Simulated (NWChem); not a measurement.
|  | SMILES | formula | geometry optimised at |
|---|---|---|---|
| A | BrC(Br)(Br)F | CBr3F | PBE0/def2-SVP |
| B | CC(Cl)Cl | C2H4Cl2 | PBE0/def2-SVP |
| C | Cl[SiH3] | SiH3Cl | PBE0/def2-SVP |
| D | O=S(=O)=O | SO3 | PBE0/def2-SVP |

Question: Rank by dipole moment, lowest first, as NWChem gives it at LDA (Slater exchange, VWN5)/def2-TZVPD.

Answer: D (0.00 D), A (0.35 D), C (1.27 D), B (2.06 D)
